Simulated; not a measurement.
**TiNb3B: one candidate of a structure search**

Where does this trial cell of TiNb3B go when cell and atoms are let free?

Computed with an electronic-structure code (DFT PBE, scalar-relativistic, plane waves, PAW, unless a step's input says otherwise).

## 1. Starting point

It takes space group Pm-3m (No. 221, cubic). The conventional cell has a = 4.202 Å, b = 4.202 Å, c = 4.202 Å, α = 90.00°, β = 90.00°, γ = 90.00°. Ti (site symmetry m-3m) has 6 Nb at 2.10 Å as nearest neighbours. Nb (site symmetry 4/mmm) has 2 Ti at 2.10 Å and 8 Nb at 2.97 Å and 4 B at 2.97 Å as nearest neighbours. B (site symmetry m-3m) has 12 Nb at 2.97 Å as nearest neighbours.

As a file:

```
Ti Nb B
1.0
     4.20194    0.00000    0.00000
     0.00000    4.20194    0.00000
     0.00000    0.00000    4.20194
Ti Nb B
1 3 1
Direct
  0.50000 0.50000 0.50000
  0.00000 0.50000 0.50000
  0.50000 0.00000 0.50000
  0.50000 0.50000 0.00000
  0.00000 0.00000 0.00000
```

The cell is invented: species swapped into a database cell of Yb3SnO (Pm-3m, No. 221), with Nb on the Yb sites, B on the Sn sites and Ti on the O sites. Lengths come from tabulated atomic sizes and are only a guess.

## 2. Probe: one point on a coarse mesh

The input, input.yaml:

```yaml
crystal:
  lattice:
    - [4.20194297, 0.0, 0.0]
    - [0.0, 4.20194297, 0.0]
    - [0.0, 0.0, 4.20194297]
  atoms:
    - { symbol: Ti, position: [0.5, 0.5, 0.5] }
    - { symbol: Nb, position: [0.0, 0.5, 0.5] }
    - { symbol: Nb, position: [0.5, 0.0, 0.5] }
    - { symbol: Nb, position: [0.5, 0.5, 0.0] }
    - { symbol: B, position: [0.0, 0.0, 0.0] }
basis:
  ecutwfc: 420
kpoints:
  mp_grid: { grid: [4, 4, 4] }
hamiltonian:
  xc: pbe
scf:
  occupations: { method: gaussian, width: 0.1 }
  lower_state_search: "off"
output:
  forces: true
  stress: true
  eigenvalues: true
```

Command:

```
$ dft run input.yaml --threads 1 --pin off --max-ram 2560MiB --backend cpu --events-out ev --progress --plain --runs-dir out
```

Output, cut to the lines that bear on the results:

```text
[...]
SCF converged after 7 iterations
Free energy (F): -16300.663566 eV
[...]
E sigma→0 (E₀):  -16300.648258 eV
Entropy (-TS):   -0.030616 eV (-6.123 meV/atom)
Fermi energy:    16.958355 eV
[...]
--- Forces (eV/Å), atoms counted from 1 ---
  atom   1  Ti     0.00000000    -0.00000000     0.00000000
  atom   2  Nb     0.00000000     0.00000000    -0.00000000
  atom   3  Nb    -0.00000000    -0.00000000     0.00000000
  atom   4  Nb     0.00000000     0.00000000     0.00000000
  atom   5  B     -0.00000000     0.00000000     0.00000000
[...]
--- Stress (GPa, compression-positive) ---
       43.297483      -0.000000       0.000000
       -0.000000      43.297483       0.000000
        0.000000       0.000000      43.297483
  P = ⅓ Tr σ = 43.2975 GPa (432.975 kbar)
--- Band table (eV; the first three rows and the last of 10) ---
[...]
```

Run time: 1.3 s. Hardware: 1 thread of AMD EPYC 7R43 (Zen 3), shared host; peak memory 0.39 GiB.

From the probe: pressure 43.3 GPa, largest force 0.00 eV/Å, gap on this mesh none (metal). A cheap, loose relaxation comes first.

## 3. Coarse relaxation

Changes to input.yaml since step 2:

```diff
@@ -24 +24,6 @@
   eigenvalues: true
+relax:
+  adjacent_minimum: "off"
+  f_tol: 0.04
+  max_steps: 70
+  cell: { stress_tol: 0.4 }
```

Command:

```
$ dft run input.yaml --threads 1 --pin off --max-ram 2560MiB --backend cpu --events-out ev --progress --plain --runs-dir out
```

Output:

```text
Warning: RAYON_NUM_THREADS=1 ignored (pool sized by the plan → 1); use --threads N
Engine: dft, x86_64-unknown-linux-gnu
Pseudopotentials: kind: paw
Pseudopotential: Ti, paw, valence charge 12, recommended cutoff 420 eV (normal), Ti.paw
Pseudopotential: Nb, paw, valence charge 13, recommended cutoff 420 eV (normal), Nb.paw
Pseudopotential: B, paw, valence charge 3, recommended cutoff 420 eV (normal), B.paw
Functional definition: PBE
  parameter kappa = 0.804
  parameter beta = 0.06672455060314922
  exchange = pbe_x(kappa = kappa, mu = beta*pi^2/3)
  correlation = pbe_c(beta = beta)
Crystal: 5 atoms, lattice volume = 74.191 Å³
Basis set: ecut = 420 eV, 1419 PW (Γ), exchange–correlation on 60×60×60 points (8 copies of the dense FFT grid, shifted against one another)
Bands: 33, of which v1, the nominal top of the filled ones, is band 27 counted from 1 (26 counted from 0)
Symmetry: 48 space group operations
Space group: Pm-3m (ITA 221), of the structure as read, at distance tolerance 4.2e-5 Å
k-points: 10 of 64
Non-local potential: Ti, projectors of the file, l = 0: 3, l = 1: 2, l = 2: 3, l = 3: 1
Non-local potential: Nb, projectors of the file, l = 0: 3, l = 1: 2, l = 2: 2, l = 3: 1
Non-local potential: B, projectors of the file, l = 0: 2, l = 1: 2, l = 2: 1
PAW form: soft (Blöchl's): semilocal exchange-correlation on the pseudo side does not see the compensation charge
PAW one-centre angular grid: Ti, 590 points (default); XC on 64 Gauss nodes
PAW one-centre angular grid: Nb, 590 points (default); XC on 64 Gauss nodes
PAW one-centre angular grid: B, 110 points (default); XC on 64 Gauss nodes
Initial density: superposition of atomic densities (neutral atoms: chi_scale 0, normalization atom), corrected by the library's trained network
Initial wavefunctions: pseudopotential atomic-orbital guess
Functional: x = pbe(κ = 0.804, μ = 0.2195149727645171), c = pbe(β = 0.06672455060314922)
SCF iter   1: F=—  HF=-16300.672541 eV  |F-HF|=—  |Δ(HF+E_count)|=         —  Δρ=1.48e-2  dr2=6.83e-2  ethr=1.77e-3  ⟨swp⟩=4.7  Hψ=1205  notcnv=0
preconditioner: auto → Kerker (q_TF=auto, 2.588 Å⁻¹)  [metal: Δε(μ)=0.067 eV  Ē_g=4.549 eV  σ=0.100 eV  W_gap=0.36  n_scr=18 (ndim 8)  ℏωp=20.2 eV  f_vac=0.000  D(μ)=6.33/eV (n_scr^D=80)]
SCF iter   2: F=—  HF=-16300.665926 eV  |F-HF|=—  |Δ(HF+E_count)|=   6.62e-3  Δρ=7.99e-3  dr2=2.14e-2  ethr=1.26e-4  ⟨swp⟩=2.0  Hψ=457  notcnv=0
SCF iter   3: F=—  HF=-16300.664179 eV  |F-HF|=—  |Δ(HF+E_count)|=   1.75e-3  Δρ=3.60e-3  dr2=4.27e-3  ethr=3.96e-5  ⟨swp⟩=2.0  Hψ=389  notcnv=0
SCF iter   4: F=—  HF=-16300.663710 eV  |F-HF|=—  |Δ(HF+E_count)|=   4.68e-4  Δρ=4.36e-4  dr2=1.43e-4  ethr=7.91e-6  ⟨swp⟩=2.5  Hψ=493  notcnv=0
SCF iter   5: F=—  HF=-16300.663704 eV  |F-HF|=—  |Δ(HF+E_count)|=   6.45e-6  Δρ=1.47e-4  dr2=2.08e-5  ethr=2.64e-7  ⟨swp⟩=2.5  Hψ=468  notcnv=0
SCF iter   6: F=—  HF=-16300.663566 eV  |F-HF|=—  |Δ(HF+E_count)|=   1.38e-4  Δρ=3.92e-5  dr2=1.07e-6  ethr=3.85e-8  ⟨swp⟩=2.2  Hψ=468  notcnv=0
SCF iter   7: F=-16300.663566 eV  HF=-16300.663566 eV  |F-HF|=6.27e-8  |Δ(HF+E_count)|=   5.81e-8  Δρ=1.07e-5  dr2=7.93e-8  ethr=1.85e-10  ⟨swp⟩=6.7  Hψ=1339  notcnv=0
SCF 1 converged in 7 iterations: F = -16300.663566 eV  dr2 = 7.93e-8
relax step   1: F+E_penalty+E_count = -16300.66356567 eV  Δ(F+E_penalty+E_count) = +0.000e0 eV  max|allowed force component| = 1.950e-29 eV/Å  Δτ_max = 0.0000 Å  P = +43.297 GPa  Ω = 74.191 Å³  (7 SCF iters, dr2 threshold 1.00e-7 eV, accepted)
Crystal: 5 atoms, lattice volume = 85.579 Å³
Basis set: ecut = 420 eV, 1743 PW (Γ), exchange–correlation on 60×60×60 points (8 copies of the dense FFT grid, shifted against one another)
Initial density: handed on by an earlier stage of this run
Initial wavefunctions: those handed on with the density
SCF iter   1: F=—  HF=-16303.163549 eV  |F-HF|=—  |Δ(HF+E_count)|=         —  Δρ=3.96e-2  dr2=2.83e0  ethr=3.10e-3  ⟨swp⟩=8.4  Hψ=1321  notcnv=0
preconditioner: auto → Resta (q_TF=auto, 2.527 Å⁻¹)  ε∞=24.9  [insulator: Δε(μ)=0.112 eV  Ē_g=3.848 eV  σ=0.100 eV  W_gap=0.56  n_scr=26 (ndim 8)  ℏωp=18.8 eV  f_vac=0.000  D(μ)=6.99/eV (n_scr^D=80)  ε∞_Penn≈24.9]
SCF iter   2: F=—  HF=-16302.760986 eV  |F-HF|=—  |Δ(HF+E_count)|=   4.03e-1  Δρ=1.18e-2  dr2=3.69e-1  ethr=3.10e-3  ⟨swp⟩=2.4  Hψ=544  notcnv=0  defer=5
preconditioner: auto → Kerker (q_TF=auto, 2.527 Å⁻¹)  [metal: Δε(μ)=0.066 eV  Ē_g=3.908 eV  σ=0.100 eV  W_gap=0.36  n_scr=26 (ndim 8)  ℏωp=18.8 eV  f_vac=0.000  D(μ)=6.23/eV (n_scr^D=80)]
SCF iter   3: F=—  HF=-16302.697638 eV  |F-HF|=—  |Δ(HF+E_count)|=   6.33e-2  Δρ=4.27e-3  dr2=4.12e-2  ethr=6.84e-4  ⟨swp⟩=2.1  Hψ=427  notcnv=0  defer=7
SCF iter   4: F=—  HF=-16302.687277 eV  |F-HF|=—  |Δ(HF+E_count)|=   1.04e-2  Δρ=8.45e-4  dr2=1.03e-3  ethr=7.62e-5  ⟨swp⟩=2.1  Hψ=517  notcnv=0  defer=8
SCF iter   5: F=—  HF=-16302.687105 eV  |F-HF|=—  |Δ(HF+E_count)|=   1.72e-4  Δρ=2.30e-4  dr2=5.28e-5  ethr=1.91e-6  ⟨swp⟩=2.3  Hψ=457  notcnv=0  defer=8
SCF iter   6: F=—  HF=-16302.687118 eV  |F-HF|=—  |Δ(HF+E_count)|=   1.30e-5  Δρ=9.08e-5  dr2=7.98e-6  ethr=9.78e-8  ⟨swp⟩=2.1  Hψ=540  notcnv=0  defer=8
SCF iter   7: F=-16302.687117 eV  HF=-16302.687117 eV  |F-HF|=4.05e-8  |Δ(HF+E_count)|=   9.50e-7  Δρ=1.43e-5  dr2=1.87e-7  ethr=9.26e-10  ⟨swp⟩=7.1  Hψ=1644  notcnv=0
SCF 2 converged in 7 iterations: F = -16302.687117 eV  dr2 = 1.87e-7
relax step   2: F+E_penalty+E_count = -16302.68711656 eV  Δ(F+E_penalty+E_count) = -2.024e0 eV  max|allowed force component| = 8.411e-30 eV/Å  Δτ_max = 0.0000 Å  P = +14.782 GPa  Ω = 85.579 Å³  energy of the carried Pulay correction = -6.218e-3 eV  (7 SCF iters, dr2 threshold 5.00e-7 eV, accepted)
Crystal: 5 atoms, lattice volume = 92.957 Å³
Basis set: ecut = 420 eV, 1839 PW (Γ), exchange–correlation on 60×60×60 points (8 copies of the dense FFT grid, shifted against one another)
iter 1 solved again at ethr=1.83e-3 eV; its pass at ethr=3.10e-3 eV (dr2=9.87e-1 eV) is discarded
SCF iter   1: F=—  HF=-16303.238908 eV  |F-HF|=—  |Δ(HF+E_count)|=         —  Δρ=2.19e-2  dr2=1.01e0  ethr=1.83e-3  ⟨swp⟩=1.0  Hψ=1724  notcnv=0
preconditioner: auto → Resta (q_TF=auto, 2.492 Å⁻¹)  ε∞=26.9  [insulator: Δε(μ)=0.113 eV  Ē_g=3.547 eV  σ=0.100 eV  W_gap=0.57  n_scr=26 (ndim 8)  ℏωp=18.1 eV  f_vac=0.000  D(μ)=5.16/eV (n_scr^D=56)  ε∞_Penn≈26.9]
SCF iter   2: F=—  HF=-16303.090575 eV  |F-HF|=—  |Δ(HF+E_count)|=   1.48e-1  Δρ=5.55e-3  dr2=7.82e-2  ethr=1.83e-3  ⟨swp⟩=2.3  Hψ=513  notcnv=0  defer=3
SCF iter   3: F=—  HF=-16303.075077 eV  |F-HF|=—  |Δ(HF+E_count)|=   1.55e-2  Δρ=2.87e-3  dr2=1.89e-2  ethr=1.45e-4  ⟨swp⟩=1.1  Hψ=402  notcnv=0  defer=5
SCF iter   4: F=—  HF=-16303.069771 eV  |F-HF|=—  |Δ(HF+E_count)|=   5.31e-3  Δρ=5.60e-4  dr2=4.53e-4  ethr=3.50e-5  ⟨swp⟩=2.0  Hψ=413  notcnv=0  defer=5
SCF iter   5: F=—  HF=-16303.069860 eV  |F-HF|=—  |Δ(HF+E_count)|=   8.88e-5  Δρ=1.49e-4  dr2=2.21e-5  ethr=8.38e-7  ⟨swp⟩=2.9  Hψ=555  notcnv=0  defer=5
SCF iter   6: F=—  HF=-16303.069859 eV  |F-HF|=—  |Δ(HF+E_count)|=   1.13e-6  Δρ=3.21e-5  dr2=1.49e-6  ethr=4.09e-8  ⟨swp⟩=2.0  Hψ=405  notcnv=0  defer=5
SCF iter   7: F=-16303.069859 eV  HF=-16303.069859 eV  |F-HF|=6.08e-9  |Δ(HF+E_count)|=   2.73e-8  Δρ=6.45e-6  dr2=3.50e-8  ethr=9.26e-10  ⟨swp⟩=8.3  Hψ=1416  notcnv=0
SCF 3 converged in 7 iterations: F = -16303.069859 eV  dr2 = 3.50e-8
relax step   3: F+E_penalty+E_count = -16303.06985889 eV  Δ(F+E_penalty+E_count) = -3.827e-1 eV  max|allowed force component| = 6.930e-30 eV/Å  Δτ_max = 0.0000 Å  P = +2.806 GPa  Ω = 92.957 Å³  energy of the carried Pulay correction = -9.798e-3 eV  (7 SCF iters, dr2 threshold 5.00e-7 eV, accepted)
Crystal: 5 atoms, lattice volume = 94.872 Å³
Basis set: ecut = 420 eV, 1863 PW (Γ), exchange–correlation on 60×60×60 points (8 copies of the dense FFT grid, shifted against one another)
iter 1 solved again at ethr=1.05e-4 eV; its pass at ethr=3.10e-3 eV (dr2=5.67e-2 eV) is discarded
SCF iter   1: F=—  HF=-16303.097011 eV  |F-HF|=—  |Δ(HF+E_count)|=         —  Δρ=5.21e-3  dr2=5.77e-2  ethr=1.05e-4  ⟨swp⟩=1.0  Hψ=1549  notcnv=0
preconditioner: auto → Resta (q_TF=auto, 2.484 Å⁻¹)  ε∞=27.0  [insulator: Δε(μ)=0.101 eV  Ē_g=3.507 eV  σ=0.100 eV  W_gap=0.52  n_scr=26 (ndim 8)  ℏωp=17.9 eV  f_vac=0.000  D(μ)=4.85/eV (n_scr^D=32)  ε∞_Penn≈27.0]
SCF iter   2: F=—  HF=-16303.088952 eV  |F-HF|=—  |Δ(HF+E_count)|=   8.06e-3  Δρ=1.29e-3  dr2=4.75e-3  ethr=1.05e-4  ⟨swp⟩=2.0  Hψ=427  notcnv=0
SCF iter   3: F=—  HF=-16303.088031 eV  |F-HF|=—  |Δ(HF+E_count)|=   9.21e-4  Δρ=6.44e-4  dr2=1.00e-3  ethr=8.80e-6  ⟨swp⟩=1.8  Hψ=380  notcnv=0
SCF iter   4: F=—  HF=-16303.087759 eV  |F-HF|=—  |Δ(HF+E_count)|=   2.73e-4  Δρ=1.31e-4  dr2=2.12e-5  ethr=1.85e-6  ⟨swp⟩=2.1  Hψ=450  notcnv=0
SCF iter   5: F=—  HF=-16303.087939 eV  |F-HF|=—  |Δ(HF+E_count)|=   1.80e-4  Δρ=3.41e-5  dr2=1.22e-6  ethr=3.92e-8  ⟨swp⟩=2.9  Hψ=564  notcnv=0
SCF iter   6: F=-16303.087939 eV  HF=-16303.087939 eV  |F-HF|=6.09e-8  |Δ(HF+E_count)|=   7.74e-8  Δρ=9.31e-6  dr2=1.27e-7  ethr=9.26e-10  ⟨swp⟩=5.9  Hψ=1439  notcnv=0
SCF 4 converged in 6 iterations: F = -16303.087939 eV  dr2 = 1.27e-7
relax step   4: F+E_penalty+E_count = -16303.08793895 eV  Δ(F+E_penalty+E_count) = -1.808e-2 eV  max|allowed force component| = 5.469e-30 eV/Å  Δτ_max = 0.0000 Å  P = +0.408 GPa  Ω = 94.872 Å³  energy of the carried Pulay correction = -1.068e-2 eV  (6 SCF iters, dr2 threshold 5.00e-7 eV, accepted)
Crystal: 5 atoms, lattice volume = 95.220 Å³
iter 1 solved again at ethr=3.98e-6 eV; its pass at ethr=3.10e-3 eV (dr2=2.15e-3 eV) is discarded
SCF iter   1: F=—  HF=-16303.088320 eV  |F-HF|=—  |Δ(HF+E_count)|=         —  Δρ=9.23e-4  dr2=1.81e-3  ethr=3.98e-6  ⟨swp⟩=1.6  Hψ=1293  notcnv=0
preconditioner: auto → Kerker (q_TF=auto, 2.482 Å⁻¹)  [metal: Δε(μ)=0.095 eV  Ē_g=3.503 eV  σ=0.100 eV  W_gap=0.50  n_scr=26 (ndim 8)  ℏωp=17.8 eV  f_vac=0.000  D(μ)=4.86/eV (n_scr^D=32)]
SCF iter   2: F=—  HF=-16303.088072 eV  |F-HF|=—  |Δ(HF+E_count)|=   2.48e-4  Δρ=2.48e-4  dr2=1.94e-4  ethr=3.35e-6  ⟨swp⟩=1.9  Hψ=391  notcnv=0
SCF iter   3: F=—  HF=-16303.088229 eV  |F-HF|=—  |Δ(HF+E_count)|=   1.58e-4  Δρ=1.22e-4  dr2=4.07e-5  ethr=3.59e-7  ⟨swp⟩=2.0  Hψ=384  notcnv=0
SCF iter   4: F=—  HF=-16303.088219 eV  |F-HF|=—  |Δ(HF+E_count)|=   1.06e-5  Δρ=2.72e-5  dr2=9.45e-7  ethr=7.54e-8  ⟨swp⟩=2.0  Hψ=425  notcnv=0
iter 5 did not close the SCF: its close was put off for the readings that it lacked (scf_convergence_deferred on its scf_iter line)
SCF iter   5: F=-16303.088219 eV  HF=-16303.088219 eV  |F-HF|=8.24e-9  |Δ(HF+E_count)|=   1.70e-7  Δρ=6.40e-6  dr2=4.83e-8  ethr=1.75e-9  ⟨swp⟩=2.4  Hψ=499  notcnv=0
SCF iter   6: F=-16303.088219 eV  HF=-16303.088219 eV  |F-HF|=1.87e-9  |Δ(HF+E_count)|=  5.46e-10  Δρ=1.93e-6  dr2=4.40e-9  ethr=8.94e-11  ⟨swp⟩=2.0  Hψ=1025  notcnv=0
SCF 5 converged in 6 iterations: F = -16303.088219 eV  dr2 = 4.40e-9
relax step   5: F+E_penalty+E_count = -16303.08821858 eV  Δ(F+E_penalty+E_count) = -2.796e-4 eV  max|allowed force component| = 1.240e-29 eV/Å  Δτ_max = 0.0000 Å  P = -0.002 GPa  Ω = 95.220 Å³  energy of the carried Pulay correction = -1.083e-2 eV  (6 SCF iters, dr2 threshold 4.16e-7 eV, accepted)
Basis set: ecut = 420 eV, 1863 PW (Γ), exchange–correlation on 64×64×64 points (8 copies of the dense FFT grid, shifted against one another)
Initial wavefunctions: pseudopotential atomic-orbital guess (no wavefunctions were taken with the density)
iter 1 solved again at ethr=8.18e-8 eV; its pass at ethr=3.10e-3 eV (dr2=4.41e-5 eV) is discarded
SCF iter   1: F=—  HF=-16303.105228 eV  |F-HF|=—  |Δ(HF+E_count)|=         —  Δρ=4.43e-4  dr2=2.81e-5  ethr=8.18e-8  ⟨swp⟩=3.1  Hψ=2144  notcnv=0
preconditioner: auto → Kerker (q_TF=auto, 2.482 Å⁻¹)  [metal: Δε(μ)=0.095 eV  Ē_g=3.505 eV  σ=0.100 eV  W_gap=0.50  n_scr=26 (ndim 8)  ℏωp=17.8 eV  f_vac=0.000  D(μ)=4.87/eV (n_scr^D=32)]
SCF iter   2: F=—  HF=-16303.105452 eV  |F-HF|=—  |Δ(HF+E_count)|=   2.24e-4  Δρ=2.38e-4  dr2=1.08e-5  ethr=5.21e-8  ⟨swp⟩=2.0  Hψ=588  notcnv=0
SCF iter   3: F=—  HF=-16303.105510 eV  |F-HF|=—  |Δ(HF+E_count)|=   5.82e-5  Δρ=6.14e-5  dr2=4.02e-7  ethr=2.00e-8  ⟨swp⟩=2.0  Hψ=429  notcnv=0
SCF iter   4: F=—  HF=-16303.105517 eV  |F-HF|=—  |Δ(HF+E_count)|=   7.44e-6  Δρ=9.05e-6  dr2=3.78e-8  ethr=7.44e-10  ⟨swp⟩=2.0  Hψ=600  notcnv=0
SCF iter   5: F=—  HF=-16303.105517 eV  |F-HF|=—  |Δ(HF+E_count)|=   4.86e-8  Δρ=1.67e-6  dr2=4.43e-9  ethr=7.00e-11  ⟨swp⟩=2.0  Hψ=436  notcnv=0
SCF iter   6: F=-16303.105517 eV  HF=-16303.105517 eV  |F-HF|=1.27e-11  |Δ(HF+E_count)|=  1.75e-10  Δρ=2.27e-7  dr2=4.77e-11  ethr=5.93e-12  ⟨swp⟩=4.3  Hψ=1004  notcnv=0
SCF 6 converged in 6 iterations: F = -16303.105517 eV  dr2 = 4.77e-11
relax step   6: F+E_penalty+E_count = -16303.10551724 eV  Δ(F+E_penalty+E_count) = -1.730e-2 eV  max|allowed force component| = 3.925e-30 eV/Å  Δτ_max = 0.0000 Å  P = +0.218 GPa  Ω = 95.220 Å³  stress off target by 2.18e-1 GPa  SCF on the basis re-selected at this cell (its energy is not comparable with the rows above)  (6 SCF iters)
basis re-selected at this cell: Δ(F+E_penalty+E_count) = -1.730e-2 eV, ΔP = +0.221 GPa vs the last step (what re-selecting the basis moved, of the pressure what is left beyond the Pulay correction that the steps carried, after the strain that the cell walked since its last selection, with what the two solves' SCF thresholds leave and, on support functions, any second-order correction that the steps lacked; it is no measure of the basis error at this ecutwfc). The dense FFT grid was sized anew with the basis: this SCF ran on 32×32×32 points, the steps before it on 30×30×30, so part of this shift can come from that change (see relax.cell in the input reference). This SCF's stress stands 2.18e-1 GPa from its target on what of the cell is left free (relax.cell.stress_tol is 4.00e-1 GPa) and its largest allowed force component is 3.92e-30 eV/Å (relax.f_tol is 4.00e-2 eV/Å): within both
SCF converged after 6 iterations
Free energy (F): -16303.105517 eV
Harris-Foulkes:  -16303.105517 eV  (|F-HF|=1.27e-11)
Internal energy: -16303.081196 eV  (E = F + TS)
E sigma→0 (E₀):  -16303.093357 eV
Entropy (-TS):   -0.024321 eV (-4.864 meV/atom)
Fermi energy:    12.615765 eV
--- Per-component energies (eV) ---
  E_band       = -549.544076
  E_kinetic    = 1504.386177
  E_local      = -4581.661026  (includes V_loc(G=0)·N_el)
  E_nonlocal   = 392.502900
  E_hartree    = 1716.764299
  E_xc         = -650.333080
  E_vxc        = -791.464371  (∫ρ·V_xc dr)
  E_paw        = -10353.358481  (= ΣΔE_a)
  E_vpaw       = -506.836311  (= ΣTr[D̂ρ^β])
  E_aug_tail   = 0.000152  (compensation charges beyond the density's cutoff)
  E_ewald      = -4331.382139
  E_smearing   = -0.024321  (= −TS)
  E_closure    = 0.000000  (closes the sum)
  Σ components = -16303.105517   (vs F -16303.105517, Δ=0.00e0)
--- Forces (eV/Å), atoms counted from 1 ---
  atom   1  Ti     0.00000000     0.00000000     0.00000000
  atom   2  Nb     0.00000000     0.00000000    -0.00000000
  atom   3  Nb     0.00000000     0.00000000     0.00000000
  atom   4  Nb     0.00000000     0.00000000     0.00000000
  atom   5  B      0.00000000     0.00000000     0.00000000
  max |Σ_I F_I| component: 6.67e-30 eV/Å
--- Stress (GPa, compression-positive) ---
        0.218298       0.000000       0.000000
        0.000000       0.218298      -0.000000
        0.000000      -0.000000       0.218298
  P = ⅓ Tr σ = 0.2183 GPa (2.183 kbar)
--- Band table (eV; the first three rows and the last of 10) ---
  k-point 0: bands = ["-42.9775", "-42.0910", "-42.0910", "-41.6821", "-20.5108", "-20.5108", "-20.5108", "-18.1716", "-18.1716", "-18.1716", "-18.1675", "-18.1675", "-18.1675", "-16.7677", "-16.7677", "-16.7677", "5.7943", "8.7844", "8.7844", "8.7844", "9.9131", "10.3531", "10.3531", "11.1457", "11.1457", "12.8017", "12.8017", "12.8017", "13.9524", "13.9524", "13.9524", "14.0414", "16.0898"]
  k-point 1: bands = ["-42.9276", "-42.1047", "-42.0910", "-41.7316", "-20.4974", "-20.4974", "-20.0615", "-18.1888", "-18.1888", "-18.1753", "-18.1743", "-18.1692", "-18.1692", "-17.3319", "-16.7694", "-16.7694", "6.1931", "8.8631", "9.2343", "9.2343", "9.6204", "10.4442", "10.6803", "11.3261", "11.5615", "12.2927", "12.2927", "12.7492", "13.6854", "14.2045", "14.2045", "14.7542", "15.3853"]
  k-point 2: bands = ["-42.8712", "-42.1249", "-42.0909", "-41.7808", "-20.4838", "-20.4838", "-19.2487", "-18.3418", "-18.2079", "-18.2079", "-18.1769", "-18.1691", "-18.1691", "-18.0972", "-16.7712", "-16.7712", "6.8043", "8.7324", "8.9475", "9.8380", "9.8380", "10.5022", "10.5903", "12.3082", "12.3802", "12.3802", "12.6619", "12.7538", "12.7538", "13.4264", "13.9871", "14.2308", "14.3431"]
  k-point 9: bands = ["-42.5463", "-42.1246", "-42.1246", "-42.1246", "-19.1236", "-19.1236", "-19.1236", "-18.5099", "-18.3797", "-18.3797", "-18.3797", "-18.2547", "-18.2547", "-18.0410", "-18.0410", "-18.0410", "6.9741", "10.3236", "10.3236", "10.3236", "11.2370", "11.2370", "11.2370", "12.4429", "12.4429", "12.4429", "13.9558", "14.0407", "14.0407", "14.0407", "14.3445", "14.3445", "14.3445"]
--- Relaxed structure (5 steps of the walk, 5 accepted, 1 SCFs on fresh bases) ---
  F+E_penalty+E_count = -16303.10551724 eV   max|allowed force component| = 3.925e-30 eV/Å   (the final SCF, on the basis selected at the relaxed cell)
  cell:  # Å, volume = 95.2195 Å³
    - [4.566414622415683, 3.0694508488671568e-33, -1.6049416203226965e-35]
    - [2.0422882118606312e-33, 4.566414622415683, 0.0]
    - [-1.6049416203226965e-35, 0.0, 4.566414622415683]
  atoms:
    - { symbol: Ti, position: [0.5, 0.5, 0.5] }
    - { symbol: Nb, position: [3.386842319331545e-36, 0.5, 0.5] }
    - { symbol: Nb, position: [0.5, -9.131046252561697e-37, 0.5] }
    - { symbol: Nb, position: [0.5, 0.5, -2.387201634762555e-38] }
    - { symbol: B, position: [-4.5207630960550805e-36, 6.385764372916753e-37, 3.938882697471034e-37] }
```

It took 7.8 s on 1 thread of AMD EPYC 7R43 (Zen 3), shared host; peak memory 0.44 GiB.

The steps of the relaxation:

```csv
step,energy from step 1 (eV/cell),largest force component (eV/Å),pressure (GPa),volume (Å³)
1,0.0000,0.0000,43.30,74.19
2,-2.0236,0.0000,14.78,85.58
3,-2.4063,0.0000,2.81,92.96
4,-2.4244,0.0000,0.41,94.87
5,-2.4247,0.0000,0.00,95.22
6,-2.4420,0.0000,0.22,95.22
```

Step 1 is the start. Step 6 repeats the geometry before it on a plane-wave basis chosen anew for that cell, so its energy need not be comparable with the rows above.

|  | before | after | change |
| --- | --- | --- | --- |
| a (Å) | 4.202 | 4.566 | +8.7 % |
| b (Å) | 4.202 | 4.566 | +8.7 % |
| c (Å) | 4.202 | 4.566 | +8.7 % |
| volume (Å³/atom) | 14.84 | 19.04 | +28.3 % |
| shortest distance (Å) | 2.101 | 2.283 | +8.7 % |
| space group (0.01 Å) | Pm-3m | Pm-3m | same |

Forces and stress were held to the start's 48 operations: a distortion of lower symmetry was not tested.

[end of part 1 of 2]
